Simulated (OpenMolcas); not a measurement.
**Pd²⁺ among point charges: CASSCF and CASPT2 levels and susceptibility**

Aim: the splitting of the states of Pd²⁺ in the field of 6 point charges, its lowest levels with spin-orbit coupling and its magnetic susceptibility.

Method: state-averaged CASSCF and CASPT2, spin-orbit coupling by RASSI with atomic mean-field integrals. Code: OpenMolcas 26.06.

### 1 The atom as given

* Species: Pd²⁺ (palladium, Z = 46, 44 electrons)
* Basis: ANO-RCC-VDZP [6s5p3d1f], 43 functions
* Scalar Hamiltonian: DKH2, point nucleus
* Inactive shells: 1s 2s 2p 3s 3p 3d 4s 4p
* Active space: 8 electrons in 5 orbitals (4d)
* Some configurations of this space: 4d8
* Orbitals: optimised for each spin and parity, averaged over all roots

The outer shells:

4d8
```
4d [↑↓][↑↓][↑↓][↑ ][↑ ]
```

The ion sits among 6 point charges of -1 e arranged as a tetragonal octahedron (D4h), 2.05 Å from the ion, with the axial distance 2.173 Å.

Each step is its own input file, run in one work folder so that later steps find the files of earlier ones. Labels, J, g values, rates, χT and fits are worked out afterwards by a script from the matrices that RASSI stores. The input lists half of the charges; inversion (Group=XYZ) makes the rest.

### 2 Basis and integrals

Contents of a.inp:

```
&GATEWAY
Coord
1

Pd 0.0 0.0 0.0
Basis=ANO-RCC-VDZP
Group=XYZ
NoMove
AngMom=0.0 0.0 0.0
AMFI
XField
3 Angstrom 0
2.050000 0.000000 0.000000 -1.000000
0.000000 2.050000 0.000000 -1.000000
0.000000 0.000000 2.173000 -1.000000
&SEWARD
```

On the command line:

```bash
OMP_NUM_THREADS=1 MOLCAS_MEM=1689 MOLCAS_PROJECT=a pymolcas a.inp > a.log
```

Log:

```text
Basis set label: PD.ANO-RCC...6S5P3D1F.

      Electronic valence basis set:
      ------------------
      Associated Effective Charge  46.000000 au
      Associated Actual Charge     46.000000 au
      Nuclear Model: Point charge

      Shell  nPrim  nBasis  Cartesian Spherical Contaminant
         s      21       6        X
         p      18       5        X
         d      13       3                 X
         f       6       1                 X
                  Relativistic Douglas-Kroll-Hess integrals:
                    - DKH order of Hamiltonian: 2
                    - DKH order of Properties : 0
                  Atomic mean-field integrals
```

### 3 CASSCF: triplets of even parity, 10 roots

Contents of a.inp:

```
&RASSCF
FileOrb=start.orb
Symmetry=1
Spin=3
nActEl=8 0 0
Inactive=9 9
Ras2=5 0
CIRoot=10 10 1
SDav=10
CIMx=300
Iter=120 100
PrWF=0.3
OrbListing=Nothing
MaxOrb=0
>>> COPY $Project.JobIph JOB001
```

start.orb holds the contracted functions of the basis, ordered by shell, or the orbitals of the step before.

Log, cut to the lines that bear on the results:

```text
[...]
      Number of active orbitals                  5
[...]
      Spin quantum number                      1.0
[...]
      Active orbitals                            5   0
[...]
      Number of CSFs                            10
      Number of root(s) required                10
[...]
      Convergence after 10 iterations
[...]
      Natural orbitals and occupation numbers for root  1
      sym 1:   2.000000   2.000000   1.000000   2.000000   1.000000
      Natural orbitals and occupation numbers for root  2
      sym 1:   2.000000   1.166694   1.166694   1.833306   1.833306
      Natural orbitals and occupation numbers for root  3
      sym 1:   2.000000   1.833306   1.833306   1.166694   1.166694
::    RASSCF root number  1 Total energy:  -5044.07931315
::    RASSCF root number  2 Total energy:  -5044.06111720
::    RASSCF root number  3 Total energy:  -5044.06111720
[...]
::    RASSCF root number  7 Total energy:  -5044.04524910
::    RASSCF root number  8 Total energy:  -5043.99457723
::    RASSCF root number  9 Total energy:  -5043.98952162
::    RASSCF root number 10 Total energy:  -5043.98952162
```

### 4 CASSCF: singlets of even parity, 15 roots

Contents of a.inp:

```
&RASSCF
FileOrb=start.orb
Symmetry=1
Spin=1
nActEl=8 0 0
Inactive=9 9
Ras2=5 0
CIRoot=15 15 1
SDav=15
CIMx=300
Iter=120 100
PrWF=0.3
OrbListing=Nothing
MaxOrb=0
>>> COPY $Project.JobIph JOB002
```

On the command line:

```bash
OMP_NUM_THREADS=1 MOLCAS_MEM=1689 MOLCAS_PROJECT=a pymolcas a.inp > a.log
```

Log, cut to the lines that bear on the results:

```text
[...]
      Number of active orbitals                  5
[...]
      Spin quantum number                      0.0
[...]
      Active orbitals                            5   0
[...]
      Number of CSFs                            15
      Number of root(s) required                15
[...]
      Convergence after  7 iterations
[...]
      Natural orbitals and occupation numbers for root  1
      sym 1:   1.905034   1.947441   0.823660   1.947440   1.376425
      Natural orbitals and occupation numbers for root  2
      sym 1:   2.000000   1.911071   1.088929   1.911071   1.088929
      Natural orbitals and occupation numbers for root  3
      sym 1:   2.000000   1.688982   1.311018   1.311018   1.688982
::    RASSCF root number  1 Total energy:  -5044.01573464
::    RASSCF root number  2 Total energy:  -5044.01505083
::    RASSCF root number  3 Total energy:  -5044.00039957
[...]
::    RASSCF root number 12 Total energy:  -5043.96364878
::    RASSCF root number 13 Total energy:  -5043.96280273
::    RASSCF root number 14 Total energy:  -5043.96040664
::    RASSCF root number 15 Total energy:  -5043.84323872
```

### 5 State interaction with spin-orbit coupling

Contents of a.inp:

```
&RASSI
NrOfJobIphs=2 10 15
1 2 3 4 5 6 7 8 9 10
1 2 3 4 5 6 7 8 9 10 11 12 13 14 15
IphNames
JOB001
JOB002
EJob
SpinOrbit
DIPRint=1.0
SOCoupling=1000.0
Subsets=2
Property=9
'ANGMOM' 1 'ANGMOM' 2 'ANGMOM' 3 'MLTPL  1' 1 'MLTPL  1' 2 'MLTPL  1' 3
'AMFI' 1 'AMFI' 2 'AMFI' 3
SOProperty=3
'ANGMOM' 1 'ANGMOM' 2 'ANGMOM' 3
```

On the command line:

```bash
OMP_NUM_THREADS=1 MOLCAS_MEM=1689 MOLCAS_PROJECT=a pymolcas a.inp > a.log
```

Log:

```text
SPIN-FREE ENERGIES:
  (Shifted by EMIN (a.u.) =      -5044.0793131531)

 SF State       Relative EMIN(au)   Rel lowest level(eV)    D:o, cm**(-1)      L_eff

     1             0.0000000000        0.0000000000              0.0000         3.0
     2             0.0181959553        0.4951371676           3993.5506         3.0
     3             0.0181959553        0.4951371676           3993.5506         3.0
     4             0.0206594677        0.5621727564           4534.2291         3.0
     5             0.0330370127        0.8989829117           7250.7862         2.9
     6             0.0340640558        0.9269301791           7476.1961         3.0
     7             0.0340640558        0.9269301791           7476.1961         3.0
    11             0.0635785177        1.7300596029          13953.8717         2.4
    12             0.0642623235        1.7486669054          14103.9498         2.4
    13             0.0789135823        2.1473479693          17319.5294         2.2
    14             0.0789135830        2.1473479865          17319.5295         2.2
    15             0.0809609876        2.2030607047          17768.8829         2.2
     8             0.0847359246        2.3057819745          18597.3858         1.2
    10             0.0897915365        2.4433521803          19706.9644         1.0
     9             0.0897915365        2.4433521803          19706.9644         1.0
    16             0.0977786883        2.6606936527          21459.9416         4.0
    17             0.0986541207        2.6845153833          21652.0768         3.9
    18             0.1072817085        2.9192840068          23545.6134         4.0
    19             0.1072817085        2.9192840068          23545.6134         4.0
    20             0.1129160018        3.0726009397          24782.1979         3.8
    21             0.1156643743        3.1473879635          25385.3959         3.9
    22             0.1156643743        3.1473879635          25385.3959         3.9
    23             0.1165104224        3.1704101050          25571.0820         3.7
    24             0.1189065107        3.2356109898          26096.9626         3.9
    25             0.2360744359        6.4239126574          51812.3498         0.2
     Dipole printing threshold changed to   1.00000000E+00
Eigenvalues of complex Hamiltonian:
   -----------------------------------
  (Shifted by EMIN (a.u.) =      -5044.0793131531)

 SO State       Relative EMIN(au)   Rel lowest level(eV)    D:o, cm**(-1)     J-value

     1            -0.0048556984        0.0000000000              0.0000         3.3
     2            -0.0048320401        0.0006437767              5.1924         2.9
     3            -0.0048320401        0.0006437767              5.1924         2.9
     4             0.0098006188        0.3988187089           3216.6898         2.5
     5             0.0115425076        0.4462179183           3598.9902         1.9
     6             0.0125469009        0.4735488510           3819.4291         3.4
     7             0.0144318090        0.5248398148           4233.1186         3.4
     8             0.0144318090        0.5248398148           4233.1186         3.4
     9             0.0213978798        0.7143962576           5761.9944         2.3
    10             0.0213978798        0.7143962573           5761.9944         2.3
    11             0.0221279297        0.7342619280           5922.2218         2.1
    12             0.0224404543        0.7427661554           5990.8131         3.4
    13             0.0225098445        0.7446543584           6006.0424         2.4
    14             0.0309445466        0.9741742941           7857.2456         2.5
    15             0.0309445466        0.9741742941           7857.2456         2.5
    16             0.0330641786        1.0318524199           8322.4510         2.8
    17             0.0384896126        1.1794860016           9513.1962         2.0
    18             0.0388699233        1.1898347807           9596.6647         1.3
    19             0.0394667631        1.2060756214           9727.6559         1.8
    20             0.0406235831        1.2375542963           9981.5486         2.0
    21             0.0406235831        1.2375542969           9981.5486         2.0
    22             0.0662074455        1.9337266572          15596.5573         2.0
    23             0.0663100652        1.9365190824          15619.0797         1.5
    24             0.0713401403        2.0733943979          16723.0536         1.8
    25             0.0713401406        2.0733944071          16723.0537         1.8
    26             0.0735161999        2.1326079960          17200.6435         1.1
    27             0.0851721849        2.4497835076          19758.8365         1.9
    28             0.0890324728        2.5548272923          20606.0718         1.3
    29             0.0900461491        2.5824108299          20828.5480         1.2
    30             0.0900461492        2.5824108322          20828.5480         1.2
    31             0.0930671323        2.6646159696          21491.5772         0.6
    32             0.0932021137        2.6682890010          21521.2022         1.0
    33             0.0939352533        2.6882387441          21682.1077         1.7
    34             0.0939352534        2.6882387485          21682.1077         1.7
    35             0.0954458158        2.7293432440          22013.6379         1.3
    36             0.0984945515        2.8123035689          22682.7580         1.6
    37             0.1002292039        2.8595058656          23063.4702         2.7
    38             0.1080683452        3.0728197671          24783.9628         3.6
    39             0.1080683451        3.0728197665          24783.9628         3.6
    40             0.1138831583        3.2310488917          26060.1668         3.2
    41             0.1163879515        3.2992077878          26609.9054         3.1
Weights of the five most important spin-orbit-free states for each spin-orbit state.

 SO State  Total energy (au)           Spin-free states, spin, and weights
 -------------------------------------------------------------------------------------------------------
    1        -0.004856       1 1.0  0.8414    3 1.0  0.0724    2 1.0  0.0724    6 1.0  0.0047    7 1.0  0.0047
    2        -0.004832       1 1.0  0.8405    3 1.0  0.0767    4 1.0  0.0675    2 1.0  0.0078    5 1.0  0.0023
    3        -0.004832       1 1.0  0.8405    2 1.0  0.0767    4 1.0  0.0675    3 1.0  0.0078    5 1.0  0.0023
    4         0.009801       2 1.0  0.4374    3 1.0  0.4374    5 1.0  0.0698    7 1.0  0.0222    6 1.0  0.0222
    5         0.011543       3 1.0  0.4275    2 1.0  0.4275    7 1.0  0.0695    6 1.0  0.0695   16 0.0  0.0057
    6         0.012547       4 1.0  0.5255    2 1.0  0.1396    3 1.0  0.1396    6 1.0  0.0904    7 1.0  0.0904
    7         0.014432       3 1.0  0.4093    4 1.0  0.3172    5 1.0  0.1154    6 1.0  0.0951    2 1.0  0.0435
    8         0.014432       2 1.0  0.4093    4 1.0  0.3172    5 1.0  0.1154    7 1.0  0.0951    3 1.0  0.0435
    9         0.021398       4 1.0  0.4113    3 1.0  0.3207    1 1.0  0.1413    6 1.0  0.0842    5 1.0  0.0176
   10         0.021398       4 1.0  0.4113    2 1.0  0.3207    1 1.0  0.1413    7 1.0  0.0842    5 1.0  0.0176
   11         0.022128       2 1.0  0.3622    3 1.0  0.3622    1 1.0  0.1485    6 1.0  0.0563    7 1.0  0.0563
   12         0.022440       5 1.0  0.4255    7 1.0  0.2816    6 1.0  0.2816   17 0.0  0.0070   11 0.0  0.0020
```

These steps took 5.3 s in all on 1 thread of Arm Neoverse V1, shared host.

Spin-free states, with their symmetry labels:

| state | degeneracy | E (cm-1) | free-ion L (%) |
| --- | --- | --- | --- |
| 3B1 | 1 | 0 | F (100) |
| 3E | 2 | 3994 | F (100) |
| 3B2 | 1 | 4534 | F (100) |
| 3A2 | 1 | 7251 | F (95) |
| 3E | 2 | 7476 | F (99) |
| 1A1 | 1 | 13954 | D (83) |
| 1B1 | 1 | 14104 | D (84) |
| 1E | 2 | 17320 | D (93) |
| 1B2 | 1 | 17769 | D (93) |
| 3A2 | 1 | 18597 | P (95) |
| 3E | 2 | 19707 | P (99) |
| 1A2 | 1 | 21460 | G (100) |
| 1A1 | 1 | 21652 | G (93) |
| 1E | 2 | 23546 | G (98) |
| 1A1 | 1 | 24782 | G (89) |
| 1E | 2 | 25385 | G (95) |
| 1B1 | 1 | 25571 | G (84) |
| 1B2 | 1 | 26097 | G (93) |
| 1A1 | 1 | 51812 | S (99) |

With spin-orbit coupling:

| E (cm-1) | Degeneracy | Label | 2S+1 | g |
| --- | --- | --- | --- | --- |
| 0.0 | 1 | B2 | 3 |  |
| 5.2 | 2 | E | 3 | 0.00 0.00 5.77 |
| 3217 | 1 | A1 | 3 |  |
| 3599 | 1 | A2 | 3 |  |
| 3819 | 1 | B1 | 3 |  |
| 4233 | 2 | E | 3 | 0.00 0.00 0.43 |
| 5762 | 2 | E | 3 | 0.00 0.00 2.30 |
| 5922 | 1 | B2 | 3 |  |
| 5991 | 1 | A1 | 3 |  |
| 6006 | 1 | B1 | 3 |  |
| 7857 | 2 | E | 3 | 0.00 0.00 0.73 |
| 8322 | 1 | A2 | 3 |  |
| 9513 | 1 | A1 | 3 |  |
| 9597 | 1 | B1 | 3 |  |
| 9728 | 1 | B2 | 3 |  |
| 9982 | 2 | E | 3 | 0.00 0.00 1.33 |
| 15597 | 1 | A1 | 1 |  |
| 15619 | 1 | B1 | 1 |  |
| 16723 | 2 | E | 1 | 0.00 0.00 2.36 |
| 17201 | 1 | B2 | 1 |  |
| 19759 | 1 | A1 | 3 |  |
| 20606 | 1 | B1 | 3 |  |
| 20829 | 2 | E | 3 | 0.00 0.00 3.13 |
| 21492 | 1 | A1 | 3 |  |

Principal g values are given for doublets only; a zero marks a field direction without first-order Zeeman splitting.

Powder χT (cm³ K/mol): 1.14 at 2 K, 1.89 at 5 K, 2.09 at 10 K, 2.15 at 20 K, 2.17 at 50 K, 2.20 at 100 K, 2.22 at 150 K, 2.24 at 200 K, 2.27 at 250 K, 2.29 at 300 K.

Orbitals of the lowest block (energies include the constant potential of the surroundings):

| shell | space | energy (hartree) | mean occupation | ⟨r²⟩ (bohr²) |
| --- | --- | --- | --- | --- |
| 1s | inactive | -898.4441 | 2.000 | 0.00133 |
| 2s | inactive | -133.7682 | 2.000 | 0.0224 |
| 2p | inactive | -119.7013 | 6.000 | 0.0177 |
| 3s | inactive | -24.9719 | 2.000 | 0.163 |
| 3p | inactive | -20.2150 | 6.000 | 0.165 |
| 3d | inactive | -12.6395 | 10.000 | 0.152 |
| 4s | inactive | -3.2933 | 2.000 | 1.03 |
| 4p | inactive | -1.8377 | 6.000 | 1.24 |
| 4d | RAS2 |  | 8.000 | 2.36 |

### 6 CASPT2: IPEA 0.25, imaginary shift 0.1 (closed shells correlated: 4s 4p)

Contents of a.inp:

```
>>> COPY JOB001 $Project.JobIph
&CASPT2
Multistate=10 1 2 3 4 5 6 7 8 9 10
NoMult
Frozen=8 6
IPEA=0.25
Imaginary=0.1
MaxIter=60
WThr=0.0 0.3 0.05
PrWF=0.5
NoMix
>>> COPY JOB002 $Project.JobIph
&CASPT2
Multistate=15 1 2 3 4 5 6 7 8 9 10 11 12 13 14 15
NoMult
Frozen=8 6
IPEA=0.25
Imaginary=0.1
MaxIter=60
WThr=0.0 0.3 0.05
PrWF=0.5
NoMix
```

Log, cut to the lines that bear on the results:

```text
[...]
      Active orbitals                            5   0
[...]
      E2 (Variational):          -0.3462998421
      Total energy:           -5044.4256129951
[...]
::    CASPT2 Root  1     Total energy:  -5044.42561300
::    CASPT2 Root  2     Total energy:  -5044.40735520
[...]
::    CASPT2 Root 12     Total energy:  -5044.31558732
::    CASPT2 Root 13     Total energy:  -5044.31405736
::    CASPT2 Root 14     Total energy:  -5044.31262513
::    CASPT2 Root 15     Total energy:  -5044.21904815
```

This run took 1.9 s in all on 1 thread of Arm Neoverse V1, shared host.

SS-CASPT2: lowest energy less the reference's lowest, -0.3463 hartree; reference weights 0.924 to 0.933.

States without spin-orbit coupling:

| state | degeneracy | E (cm-1) | free-ion L (%) |
| --- | --- | --- | --- |
| 3B1 | 1 | 0 | F (100) |
| 3E | 2 | 4007 | F (100) |
| 3B2 | 1 | 5017 | F (100) |
| 3A2 | 1 | 7326 | F (95) |
| 3E | 2 | 8143 | F (99) |
| 1A1 | 1 | 11817 | D (83) |
| 1B1 | 1 | 11961 | D (84) |
| 1E | 2 | 15010 | D (93) |
| 1B2 | 1 | 15813 | D (93) |
| 3A2 | 1 | 16867 | P (95) |
| 3E | 2 | 17835 | P (99) |
| 1A1 | 1 | 19586 | G (93) |
| 1A2 | 1 | 20125 | G (100) |
| 1E | 2 | 22090 | G (98) |
| 1A1 | 1 | 23130 | G (89) |
| 1E | 2 | 24148 | G (95) |
| 1B1 | 1 | 24484 | G (84) |
| 1B2 | 1 | 24798 | G (93) |
| 1A1 | 1 | 45336 | S (99) |

With spin-orbit coupling:

```
E (cm-1)  Degeneracy  Label  2S+1               g
       0           1     B2     3                
      28           2      E     3  0.00 0.00 5.60
    3230           1     A1     3                
    3690           1     A2     3                
    4130           1     B1     3                
    4430           2      E     3  0.00 0.00 0.51
    5960           1     B2     3                
    6020           2      E     3  0.00 0.00 2.36
    6200           1     B1     3                
    6350           1     A1     3                
    8120           2      E     3  0.00 0.00 0.07
    8900           1     A2     3                
    9200           1     A1     3                
    9560           1     B1     3                
   10250           1     B2     3                
   10280           2      E     3  0.00 0.00 0.52
   14140           1     A1     1                
   14190           1     B1     1                
   14760           2      E     1  0.00 0.00 2.27
   15360           1     B2     1                
   17960           1     A1     3                
   18720           1     B1     3                
   19020           2      E     3  0.00 0.00 3.21
   19560           1     A1     3
```

Powder χT (cm³ K/mol): 0.22 at 2 K, 0.55 at 5 K, 1.08 at 10 K, 1.71 at 20 K, 2.08 at 50 K, 2.16 at 100 K, 2.19 at 150 K, 2.21 at 200 K, 2.24 at 250 K, 2.26 at 300 K.

### 7 The methods side by side

A. CASSCF
B. SS-CASPT2, IPEA 0.25, imaginary shift 0.1 (closed shells correlated: 4s 4p)

| method | ground state | first state of that spin (cm-1) | first gap with spin-orbit (cm-1) | χT at 300 K |
| --- | --- | --- | --- | --- |
| A | 3B1 | 3E 3994 | 5.2 | 2.29 |
| B | 3B1 | 3E 4007 | 27.9 | 2.26 |

### 8 Results

| quantity | value |
| --- | --- |
| method | SS-CASPT2, IPEA 0.25, imaginary shift 0.1 (closed shells correlated: 4s 4p) |
| spin-free ground state | 3B1, 1-fold in its orbital part |
| first state of the same spin within the active space | 3E at 4010 cm⁻¹ |
| lowest level | 1-fold B2 |
| next level | 27.9 cm⁻¹ |
| χT at 300 K | 2.26 cm³ K/mol |
| effective moment at 300 K | 4.25 μB |

Cost by method:

| method | time of its own steps | time with the reference |
| --- | --- | --- |
| A. CASSCF | 5.3 s | 5.3 s |
| B. SS-CASPT2, IPEA 0.25, imaginary shift 0.1, +4s 4p | 1.9 s | 7.2 s |

Times are of one thread on a shared host.

**Reading.** The spin-free ground state (3B1) comes to 100 % from free-ion F terms and keeps the highest spin of the shell. χT at 300 K is 2.26, against 1.00 cm³ K/mol for the spin alone, so orbital moment adds to it. The field of point charges can differ much from that of real complexes. This is an electrostatic model: the charges have no orbitals.
